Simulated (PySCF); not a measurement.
# F2GeH4Si: core binding energies at several levels of theory

Aim: compute the core binding energies of F2GeH4Si (`[F][GeH]([F])[SiH3]`) at several levels, and see how far they spread and what each costs.

Programs: PySCF 2.14.0, with density-fitted response routines of our own. Each step states its level of theory. These are calculated values for one molecule in the gas phase, unless marked as measured. Atoms are numbered from 0 throughout.

## Step 1: The starting structure

8 atoms, charge 0, multiplicity 1; geometry from: GFN2-xTB. The atoms were then displaced at random by about 0.01 Å, so the start is not that level's minimum.

Bonds of the start (Å): F0–Ge1 1.75, Ge1–F2 1.78, Ge1–Si3 2.42, Ge1–H4 1.52, Si3–H5 1.45, Si3–H6 1.45, Si3–H7 1.46.

## Step 2: Relaxing the molecule at PBE0-D3(BJ)/def2-SVP

Job settings and geometry (Å):

```
{"job": {"xc": "PBE0", "basis": "def2-SVP", "d3": "d3bj", "grid": 1, "shake": 0.01, "kind": "geom"}, "charge": 0, "multiplicity": 1}
F     -1.637740     1.254580    -0.940830
Ge    -1.070540     0.033210     0.170180
F     -1.721280    -1.401010    -0.658600
Si     1.345700    -0.012140     0.043660
H     -2.146100     0.167190     1.239870
H      1.765440    -1.136870     0.855980
H      1.816970     1.243660     0.598910
H      1.702690    -0.167760    -1.361630
```

The run is started by

```bash
$ OMP_NUM_THREADS=1 python probes_run.py task.json out
```

The driver reads the jobs from task.json and runs them one after another.

Standard output:

```text
step   0  E = -2567.55885261  max force = 0.026233
step   1  E = -2567.56710079  max force = 0.011344
step   2  E = -2567.56764374  max force = 0.002256
step   3  E = -2567.56771563  max force = 0.001411
step   4  E = -2567.56778315  max force = 0.000737
step   5  E = -2567.56779092  max force = 0.000429
optimisation converged
```

It took 23 s on 1 thread of Arm Neoverse V1, shared host; peak memory 0.41 GiB.

Along the way:

```csv
step,energy from step 0 (eV),largest force component (eV/Å)
0,0.0000,1.3490
1,-0.2244,0.5833
2,-0.2392,0.1160
3,-0.2412,0.0726
4,-0.2430,0.0379
5,-0.2432,0.0221
```

Distances of close pairs at the start and the end, largest changes first:

```
   bond  before (Å)  after (Å)  change (Å)
 Si3–H5       1.450      1.492      +0.042
 Ge1–F2       1.780      1.738      -0.042
 Si3–H6       1.452      1.492      +0.040
Ge1–Si3       2.420      2.382      -0.038
 Si3–H7       1.458      1.490      +0.032
 Ge1–H4       1.523      1.537      +0.014
 F0–Ge1       1.746      1.738      -0.007
```

The end geometry stands in the next job.

```
                         at the end point                value
  point group (found at 0.08 Å tolerance)                   Cs
rotational constants (GHz, main isotopes)  5.192, 2.476, 1.976
                        dipole moment (D)                 2.96
```

## Step 3: X-ray photoelectron lines: SCAN, X2C

Job settings and geometry (Å):

```
{"job": {"kind": "xps"}, "charge": 0, "multiplicity": 1}
F     -1.639467     1.306671    -1.000112
Ge    -1.122255     0.034956     0.066193
F     -1.710183    -1.417595    -0.685286
Si     1.258483    -0.027497     0.052433
H     -1.924064     0.203081     1.366630
H      1.711513    -1.178300     0.886590
H      1.771829     1.253260     0.619331
H      1.709510    -0.193472    -1.358069
```

With the program's defaults for keys left out, this is: delta-SCF UKS SCAN, pcX-2 on the ionised atom, pcseg-1 elsewhere, spin-free X2C.

Standard output:

```text
ground state, core basis on atom 0 (F), 124 functions
  cycle   1  E = -2586.17446268  |g| = 8.58e-01
  cycle   2  E = -2585.59560668  |g| = 2.06e+00
  cycle   3  E = -2586.29268102  |g| = 9.37e-02
  cycle   4  E = -2586.29271809  |g| = 1.14e-01
  cycle   5  E = -2586.29468603  |g| = 2.17e-02
  cycle   6  E = -2586.29477810  |g| = 7.54e-03
  cycle   7  E = -2586.29478828  |g| = 7.94e-04
  cycle   8  E = -2586.29479149  |g| = 1.54e-04
  E(ground) = -2586.44870106 Eh
hole in F 1s of atom 0
  cycle   1  E = -2559.96392805  |g| = 2.59e+00
  cycle   2  E = -2559.90114867  |g| = 2.15e+00
  cycle   3  E = -2560.82381904  |g| = 3.87e-01
  cycle   4  E = -2560.78824600  |g| = 4.94e-01
  cycle   5  E = -2560.87363972  |g| = 5.16e-02
  cycle   6  E = -2560.87477171  |g| = 1.89e-02
  cycle   7  E = -2560.87504220  |g| = 3.00e-03
  cycle   8  E = -2560.87504457  |g| = 9.37e-04
  cycle   9  E = -2560.87504453  |g| = 2.73e-04
  E(ion) = -2561.03628616 Eh   <S^2> = 0.7571   hole on atom = 1.000   binding energy = 691.507 eV
ground state, core basis on atom 3 (Si), 135 functions
  cycle   1  E = -2586.34041465  |g| = 2.99e-01
  cycle   2  E = -2586.33681118  |g| = 1.74e-01
  cycle   3  E = -2586.33480602  |g| = 2.03e-01
  cycle   4  E = -2586.34168823  |g| = 1.30e-02
  cycle   5  E = -2586.34170404  |g| = 7.03e-03
  cycle   6  E = -2586.34171076  |g| = 6.15e-04
  cycle   7  E = -2586.34171312  |g| = 2.27e-04
  E(ground) = -2586.45149908 Eh
hole in Si 1s of atom 3
  cycle   1  E = -2517.38541918  |g| = 4.35e+00
  cycle   2  E = -2517.58133477  |g| = 2.08e+00
  cycle   3  E = -2518.11321221  |g| = 7.88e-01
  cycle   4  E = -2518.36236304  |g| = 4.90e-01
  cycle   5  E = -2518.43740732  |g| = 1.62e-01
  cycle   6  E = -2518.44935169  |g| = 2.32e-02
  cycle   7  E = -2518.44965877  |g| = 4.51e-03
  cycle   8  E = -2518.44967363  |g| = 2.49e-03
  cycle   9  E = -2518.44967787  |g| = 1.35e-03
  cycle  10  E = -2518.44967736  |g| = 2.99e-04
  E(ion) = -2518.56784318 Eh   <S^2> = 0.7526   hole on atom = 1.000   binding energy = 1847.208 eV
hole in Si 2p of atom 3
  cycle   1  E = -2582.04226138  |g| = 1.23e+00
  cycle   2  E = -2581.94084746  |g| = 1.07e+00
  cycle   3  E = -2582.31784731  |g| = 3.47e-01
  cycle   4  E = -2582.36060395  |g| = 1.70e-01
  cycle   5  E = -2582.36912089  |g| = 4.30e-02
  cycle   6  E = -2582.37031111  |g| = 4.44e-03
  cycle   7  E = -2582.37032153  |g| = 1.52e-03
  cycle   8  E = -2582.37032211  |g| = 3.59e-04
  E(ion) = -2582.49254777 Eh   <S^2> = 0.7531   hole on atom = 1.002   binding energy = 107.729 eV
  2p3/2 = 107.502 eV   2p1/2 = 108.125 eV
```

Wall time 10 s (1 thread of Arm Neoverse V1, shared host); peak memory 0.42 GiB.

Binding energies by hole, beside the orbital energy of the ground state; the difference holds orbital relaxation and, for a density functional, its self-interaction error:

| hole | stands for | environment | ΔSCF (eV; 2p as the shell's mean) | −ε (eV) | ⟨S²⟩ |
| --- | --- | --- | --- | --- | --- |
| F1s on F0 | F0, F2 | fluorine bonded to Ge | 691.51 | 666.1 | 0.757 |
| Si1s on Si3 | Si3 | silicon bonded to Ge, 3 H | 1847.21 | 1794.2 | 0.753 |
| Si2p on Si3 | Si3 | silicon bonded to Ge, 3 H | 107.71 | 97.0 | 0.753 |

Each hole run stands for the others of its class of like atoms.

With the spin-orbit splitting: Si3 2p3/2 107.50, 2p1/2 108.13 eV. The table gives each 2p level as the mean over the whole 2p shell (two parts 2p3/2, one part 2p1/2), which differs a little from the single hole in the log.

## Step 4: X-ray photoelectron lines: B3LYP, X2C

Settings changed since step 3:

```diff
@@ -1,2 +1,2 @@
-{"job": {"kind": "xps"}, "charge": 0, "multiplicity": 1}
+{"job": {"kind": "xps", "xc": "B3LYP"}, "charge": 0, "multiplicity": 1}
 F     -1.639467     1.306671    -1.000112
```

Method: delta-SCF UKS B3LYP, pcX-2 on the ionised atom, pcseg-1 elsewhere, spin-free X2C.

Standard output:

```text
ground state, core basis on atom 0 (F), 124 functions
  cycle   1  E = -2586.32624449  |g| = 8.41e-01
  cycle   2  E = -2585.95930438  |g| = 1.73e+00
  cycle   3  E = -2586.44952388  |g| = 5.46e-02
  cycle   4  E = -2586.44959660  |g| = 6.15e-02
  cycle   5  E = -2586.45018677  |g| = 1.21e-02
  cycle   6  E = -2586.45021288  |g| = 2.16e-03
  cycle   7  E = -2586.45021382  |g| = 2.16e-04
  E(ground) = -2586.45285463 Eh
hole in F 1s of atom 0
  cycle   1  E = -2560.13089938  |g| = 2.60e+00
  cycle   2  E = -2560.16774227  |g| = 2.11e+00
  cycle   3  E = -2561.02582011  |g| = 2.85e-01
  cycle   4  E = -2561.02208634  |g| = 2.79e-01
  cycle   5  E = -2561.04861803  |g| = 2.30e-02
  cycle   6  E = -2561.04885053  |g| = 6.14e-03
  cycle   7  E = -2561.04887356  |g| = 7.96e-04
  cycle   8  E = -2561.04887468  |g| = 2.48e-04
  E(ion) = -2561.05149862 Eh   <S^2> = 0.7547   hole on atom = 1.000   binding energy = 691.206 eV
ground state, core basis on atom 3 (Si), 135 functions
  cycle   1  E = -2586.46216465  |g| = 1.70e-01
  cycle   2  E = -2586.46143048  |g| = 9.13e-02
  cycle   3  E = -2586.46151400  |g| = 8.52e-02
  cycle   4  E = -2586.46270726  |g| = 7.99e-03
  cycle   5  E = -2586.46271329  |g| = 2.25e-03
  cycle   6  E = -2586.46271091  |g| = 3.52e-04
  E(ground) = -2586.46573977 Eh
hole in Si 1s of atom 3
  cycle   1  E = -2517.54406571  |g| = 4.39e+00
  cycle   2  E = -2517.90893643  |g| = 1.99e+00
  cycle   3  E = -2518.45019811  |g| = 5.96e-01
  cycle   4  E = -2518.58354238  |g| = 3.41e-01
  cycle   5  E = -2518.62370010  |g| = 1.09e-01
  cycle   6  E = -2518.62882258  |g| = 6.99e-03
  cycle   7  E = -2518.62885008  |g| = 1.23e-03
  cycle   8  E = -2518.62885531  |g| = 4.22e-04
  E(ion) = -2518.63189627 Eh   <S^2> = 0.7520   hole on atom = 1.000   binding energy = 1845.853 eV
hole in Si 2p of atom 3
  cycle   1  E = -2582.17100184  |g| = 1.22e+00
  cycle   2  E = -2582.18669385  |g| = 9.78e-01
  cycle   3  E = -2582.48539687  |g| = 2.09e-01
  cycle   4  E = -2582.49889268  |g| = 1.30e-01
  cycle   5  E = -2582.50419578  |g| = 2.59e-02
  cycle   6  E = -2582.50459076  |g| = 1.36e-03
  cycle   7  E = -2582.50459077  |g| = 5.51e-04
  cycle   8  E = -2582.50459269  |g| = 3.13e-04
  E(ion) = -2582.50774906 Eh   <S^2> = 0.7533   hole on atom = 1.002   binding energy = 107.702 eV
  2p3/2 = 107.466 eV   2p1/2 = 108.085 eV
```

Run time: 15 s. Hardware: 1 thread of Arm Neoverse V1, shared host; peak memory 0.48 GiB.

Binding energies by hole, beside the orbital energy of the ground state; the difference holds orbital relaxation and, for a density functional, its self-interaction error:

```
       hole  stands for                environment  ΔSCF (eV; 2p as the shell's mean)  −ε (eV)   ⟨S²⟩
  F1s on F0      F0, F2      fluorine bonded to Ge                             691.21    671.5  0.755
Si1s on Si3         Si3  silicon bonded to Ge, 3 H                            1845.85   1803.7  0.752
Si2p on Si3         Si3  silicon bonded to Ge, 3 H                             107.67     99.7  0.753
```

Each hole run stands for the others of its class of like atoms.

With the spin-orbit splitting: Si3 2p3/2 107.47, 2p1/2 108.09 eV. The table gives each 2p level as the mean over the whole 2p shell (two parts 2p3/2, one part 2p1/2), which differs a little from the single hole in the log.

## Step 5: Core holes by ΔSCF: PBE0, X2C

Settings changed since step 4:

```diff
@@ -1,2 +1,2 @@
-{"job": {"kind": "xps", "xc": "B3LYP"}, "charge": 0, "multiplicity": 1}
+{"job": {"kind": "xps", "xc": "PBE0"}, "charge": 0, "multiplicity": 1}
 F     -1.639467     1.306671    -1.000112
```

With the program's defaults for keys left out, this is: delta-SCF UKS PBE0, pcX-2 on the ionised atom, pcseg-1 elsewhere, spin-free X2C.

Standard output:

```text
ground state, core basis on atom 0 (F), 124 functions
  cycle   1  E = -2585.68069631  |g| = 7.84e-01
  cycle   2  E = -2585.43900935  |g| = 1.47e+00
  cycle   3  E = -2585.79015386  |g| = 4.41e-02
  cycle   4  E = -2585.79026522  |g| = 4.43e-02
  cycle   5  E = -2585.79057180  |g| = 9.57e-03
  cycle   6  E = -2585.79058666  |g| = 1.21e-03
  cycle   7  E = -2585.79058924  |g| = 2.13e-04
  E(ground) = -2585.79262518 Eh
hole in F 1s of atom 0
  cycle   1  E = -2559.48999587  |g| = 2.60e+00
  cycle   2  E = -2559.62427211  |g| = 2.01e+00
  cycle   3  E = -2560.39413741  |g| = 2.52e-01
  cycle   4  E = -2560.39484382  |g| = 2.20e-01
  cycle   5  E = -2560.41147411  |g| = 1.86e-02
  cycle   6  E = -2560.41161612  |g| = 4.61e-03
  cycle   7  E = -2560.41163158  |g| = 6.66e-04
  cycle   8  E = -2560.41163271  |g| = 2.33e-04
  E(ion) = -2560.41360934 Eh   <S^2> = 0.7553   hole on atom = 1.000   binding energy = 690.598 eV
ground state, core basis on atom 3 (Si), 135 functions
  cycle   1  E = -2585.80150433  |g| = 2.18e-01
  cycle   2  E = -2585.80034192  |g| = 1.11e-01
  cycle   3  E = -2585.80054488  |g| = 1.04e-01
  cycle   4  E = -2585.80233307  |g| = 5.55e-03
  cycle   5  E = -2585.80233692  |g| = 2.10e-03
  cycle   6  E = -2585.80233715  |g| = 2.20e-04
  E(ground) = -2585.80466839 Eh
hole in Si 1s of atom 3
  cycle   1  E = -2516.91500150  |g| = 4.38e+00
  cycle   2  E = -2517.40010116  |g| = 1.86e+00
  cycle   3  E = -2517.87556888  |g| = 5.03e-01
  cycle   4  E = -2517.96994586  |g| = 2.73e-01
  cycle   5  E = -2517.99627336  |g| = 8.20e-02
  cycle   6  E = -2517.99912381  |g| = 4.70e-03
  cycle   7  E = -2517.99913421  |g| = 8.55e-04
  cycle   8  E = -2517.99913834  |g| = 3.15e-04
  E(ion) = -2518.00148524 Eh   <S^2> = 0.7521   hole on atom = 1.000   binding energy = 1845.019 eV
hole in Si 2p of atom 3
  cycle   1  E = -2581.52374562  |g| = 1.22e+00
  cycle   2  E = -2581.59730451  |g| = 8.93e-01
  cycle   3  E = -2581.84242323  |g| = 1.77e-01
  cycle   4  E = -2581.85195764  |g| = 1.10e-01
  cycle   5  E = -2581.85578960  |g| = 2.04e-02
  cycle   6  E = -2581.85602698  |g| = 1.19e-03
  cycle   7  E = -2581.85602957  |g| = 5.49e-04
  cycle   8  E = -2581.85602921  |g| = 2.61e-04
  E(ion) = -2581.85847605 Eh   <S^2> = 0.7540   hole on atom = 1.002   binding energy = 107.381 eV
  2p3/2 = 107.147 eV   2p1/2 = 107.764 eV
```

It took 15 s on 1 thread of Arm Neoverse V1, shared host; peak memory 0.5 GiB.

The holes in one table. −ε is the ground-state orbital energy:

```csv
hole,stands for,environment,ΔSCF (eV; 2p as the shell's mean),−ε (eV),⟨S²⟩
F1s on F0,"F0, F2",fluorine bonded to Ge,690.60,673.9,0.755
Si1s on Si3,Si3,"silicon bonded to Ge, 3 H",1845.02,1807.5,0.752
Si2p on Si3,Si3,"silicon bonded to Ge, 3 H",107.35,100.4,0.754
```

Each hole run stands for the others of its class of like atoms.

With the spin-orbit splitting: Si3 2p3/2 107.15, 2p1/2 107.76 eV. The table gives each 2p level as the mean over the whole 2p shell (two parts 2p3/2, one part 2p1/2), which differs a little from the single hole in the log.

## Step 6: Core holes by ΔSCF: PBE, X2C

Settings changed since step 5:

```diff
@@ -1,2 +1,2 @@
-{"job": {"kind": "xps", "xc": "PBE0"}, "charge": 0, "multiplicity": 1}
+{"job": {"kind": "xps", "xc": "PBE"}, "charge": 0, "multiplicity": 1}
 F     -1.639467     1.306671    -1.000112
```

With the program's defaults for keys left out, this is: delta-SCF UKS PBE, pcX-2 on the ionised atom, pcseg-1 elsewhere, spin-free X2C.

Standard output:

```text
ground state, core basis on atom 0 (F), 124 functions
  cycle   1  E = -2585.60062542  |g| = 8.43e-01
  cycle   2  E = -2584.79277946  |g| = 2.33e+00
  cycle   3  E = -2585.72152842  |g| = 1.03e-01
  cycle   4  E = -2585.72104269  |g| = 1.38e-01
  cycle   5  E = -2585.72413015  |g| = 2.98e-02
  cycle   6  E = -2585.72433181  |g| = 7.87e-03
  cycle   7  E = -2585.72434844  |g| = 9.74e-04
  cycle   8  E = -2585.72435068  |g| = 1.79e-04
  E(ground) = -2585.72718644 Eh
hole in F 1s of atom 0
  cycle   1  E = -2559.42803591  |g| = 2.62e+00
  cycle   2  E = -2559.13398824  |g| = 2.39e+00
  cycle   3  E = -2560.27244280  |g| = 4.77e-01
  cycle   4  E = -2560.17515995  |g| = 7.02e-01
  cycle   5  E = -2560.35149048  |g| = 7.03e-02
  cycle   6  E = -2560.35415342  |g| = 2.76e-02
  cycle   7  E = -2560.35472364  |g| = 4.98e-03
  cycle   8  E = -2560.35473302  |g| = 1.07e-03
  cycle   9  E = -2560.35473203  |g| = 1.24e-04
  E(ion) = -2560.35751676 Eh   <S^2> = 0.7543   hole on atom = 1.000   binding energy = 690.344 eV
ground state, core basis on atom 3 (Si), 135 functions
  cycle   1  E = -2585.73630802  |g| = 2.72e-01
  cycle   2  E = -2585.73400407  |g| = 1.35e-01
  cycle   3  E = -2585.72986865  |g| = 2.03e-01
  cycle   4  E = -2585.73698365  |g| = 1.51e-02
  cycle   5  E = -2585.73700997  |g| = 7.45e-03
  cycle   6  E = -2585.73701797  |g| = 1.04e-03
  cycle   7  E = -2585.73701613  |g| = 2.79e-04
  E(ground) = -2585.74027656 Eh
hole in Si 1s of atom 3
  cycle   1  E = -2516.88472112  |g| = 4.42e+00
  cycle   2  E = -2516.80315320  |g| = 2.33e+00
  cycle   3  E = -2517.41816558  |g| = 1.01e+00
  cycle   4  E = -2517.81603472  |g| = 6.56e-01
  cycle   5  E = -2517.94618504  |g| = 2.51e-01
  cycle   6  E = -2517.97742984  |g| = 2.75e-02
  cycle   7  E = -2517.97791255  |g| = 5.68e-03
  cycle   8  E = -2517.97793241  |g| = 2.37e-03
  cycle   9  E = -2517.97793577  |g| = 1.46e-03
  cycle  10  E = -2517.97793583  |g| = 2.16e-04
  E(ion) = -2517.98121889 Eh   <S^2> = 0.7516   hole on atom = 1.000   binding energy = 1843.818 eV
hole in Si 2p of atom 3
  cycle   1  E = -2581.46925095  |g| = 1.23e+00
  cycle   2  E = -2581.21253441  |g| = 1.24e+00
  cycle   3  E = -2581.72367020  |g| = 4.26e-01
  cycle   4  E = -2581.79032817  |g| = 2.04e-01
  cycle   5  E = -2581.80226558  |g| = 6.12e-02
  cycle   6  E = -2581.80481923  |g| = 5.81e-03
  cycle   7  E = -2581.80483905  |g| = 1.54e-03
  cycle   8  E = -2581.80484035  |g| = 9.45e-04
  cycle   9  E = -2581.80484062  |g| = 3.70e-04
  E(ion) = -2581.80824855 Eh   <S^2> = 0.7524   hole on atom = 1.002   binding energy = 106.996 eV
  2p3/2 = 106.754 eV   2p1/2 = 107.378 eV
```

Run time: 7.2 s. Hardware: 1 thread of Arm Neoverse V1, shared host; peak memory 0.5 GiB.

Binding energies by hole, beside the orbital energy of the ground state; the difference holds orbital relaxation and, for a density functional, its self-interaction error:

```csv
hole,stands for,environment,ΔSCF (eV; 2p as the shell's mean),−ε (eV),⟨S²⟩
F1s on F0,"F0, F2",fluorine bonded to Ge,690.34,659.9,0.754
Si1s on Si3,Si3,"silicon bonded to Ge, 3 H",1843.82,1784.3,0.752
Si2p on Si3,Si3,"silicon bonded to Ge, 3 H",106.96,94.9,0.752
```

Each hole run stands for the others of its class of like atoms.

With the spin-orbit splitting: Si3 2p3/2 106.75, 2p1/2 107.38 eV. The table gives each 2p level as the mean over the whole 2p shell (two parts 2p3/2, one part 2p1/2), which differs a little from the single hole in the log.

## Step 7: Core holes by ΔSCF: HF, X2C

Settings changed since step 6:

```diff
@@ -1,2 +1,2 @@
-{"job": {"kind": "xps", "xc": "PBE"}, "charge": 0, "multiplicity": 1}
+{"job": {"kind": "xps", "xc": "HF"}, "charge": 0, "multiplicity": 1}
 F     -1.639467     1.306671    -1.000112
```

With the program's defaults for keys left out, this is: delta-SCF UKS HF, pcX-2 on the ionised atom, pcseg-1 elsewhere, spin-free X2C.

Standard output:

```text
ground state, core basis on atom 0 (F), 124 functions
  cycle   1  E = -2583.12344933  |g| = 7.01e-01
  cycle   2  E = -2583.19950637  |g| = 4.91e-01
  cycle   3  E = -2583.23530435  |g| = 4.58e-02
  cycle   4  E = -2583.23642060  |g| = 1.23e-02
  cycle   5  E = -2583.23650980  |g| = 3.04e-03
  cycle   6  E = -2583.23651483  |g| = 1.53e-03
  cycle   7  E = -2583.23651557  |g| = 4.35e-04
  E(ground) = -2583.23651557 Eh
hole in F 1s of atom 0
  cycle   1  E = -2556.94643957  |g| = 2.56e+00
  cycle   2  E = -2557.62399168  |g| = 1.18e+00
  cycle   3  E = -2557.85092279  |g| = 7.70e-02
  cycle   4  E = -2557.85247768  |g| = 1.97e-02
  cycle   5  E = -2557.85267127  |g| = 1.13e-02
  cycle   6  E = -2557.85273738  |g| = 3.40e-03
  cycle   7  E = -2557.85274599  |g| = 6.73e-04
  cycle   8  E = -2557.85274665  |g| = 2.75e-04
  E(ion) = -2557.85274665 Eh   <S^2> = 0.7613   hole on atom = 1.000   binding energy = 690.728 eV
ground state, core basis on atom 3 (Si), 135 functions
  cycle   1  E = -2583.24663844  |g| = 9.11e-02
  cycle   2  E = -2583.24704526  |g| = 4.01e-02
  cycle   3  E = -2583.24727493  |g| = 1.08e-02
  cycle   4  E = -2583.24729363  |g| = 6.34e-04
  cycle   5  E = -2583.24729388  |g| = 2.52e-04
  E(ground) = -2583.24729388 Eh
hole in Si 1s of atom 3
  cycle   1  E = -2514.27052505  |g| = 4.31e+00
  cycle   2  E = -2515.22874651  |g| = 1.01e+00
  cycle   3  E = -2515.32533728  |g| = 7.92e-02
  cycle   4  E = -2515.32672727  |g| = 2.14e-02
  cycle   5  E = -2515.32689524  |g| = 7.30e-03
  cycle   6  E = -2515.32693900  |g| = 2.95e-03
  cycle   7  E = -2515.32695822  |g| = 1.65e-03
  cycle   8  E = -2515.32696827  |g| = 6.04e-04
  cycle   9  E = -2515.32696957  |g| = 1.78e-04
  E(ion) = -2515.32696957 Eh   <S^2> = 0.7555   hole on atom = 1.000   binding energy = 1848.206 eV
hole in Si 2p of atom 3
  cycle   1  E = -2578.98131783  |g| = 1.20e+00
  cycle   2  E = -2579.27807658  |g| = 3.94e-01
  cycle   3  E = -2579.30372208  |g| = 3.10e-02
  cycle   4  E = -2579.30425448  |g| = 1.75e-02
  cycle   5  E = -2579.30443224  |g| = 7.02e-03
  cycle   6  E = -2579.30453237  |g| = 3.62e-03
  cycle   7  E = -2579.30457464  |g| = 1.50e-03
  cycle   8  E = -2579.30458299  |g| = 5.25e-04
  cycle   9  E = -2579.30458380  |g| = 1.75e-04
  E(ion) = -2579.30458380 Eh   <S^2> = 0.7655   hole on atom = 1.002   binding energy = 107.287 eV
  2p3/2 = 107.078 eV   2p1/2 = 107.671 eV
```

Wall time 10 s (1 thread of Arm Neoverse V1, shared host); peak memory 0.5 GiB.

Binding energies by hole, beside the orbital energy of the ground state; the difference holds orbital relaxation and, for a density functional, its self-interaction error:

```csv
hole,stands for,environment,ΔSCF (eV; 2p as the shell's mean),−ε (eV),⟨S²⟩
F1s on F0,"F0, F2",fluorine bonded to Ge,690.73,715.4,0.761
Si1s on Si3,Si3,"silicon bonded to Ge, 3 H",1848.21,1876.9,0.756
Si2p on Si3,Si3,"silicon bonded to Ge, 3 H",107.28,116.1,0.766
```

Each hole run stands for the others of its class of like atoms.

With the spin-orbit splitting: Si3 2p3/2 107.08, 2p1/2 107.67 eV. The table gives each 2p level as the mean over the whole 2p shell (two parts 2p3/2, one part 2p1/2), which differs a little from the single hole in the log.

[end of part 1 of 2]
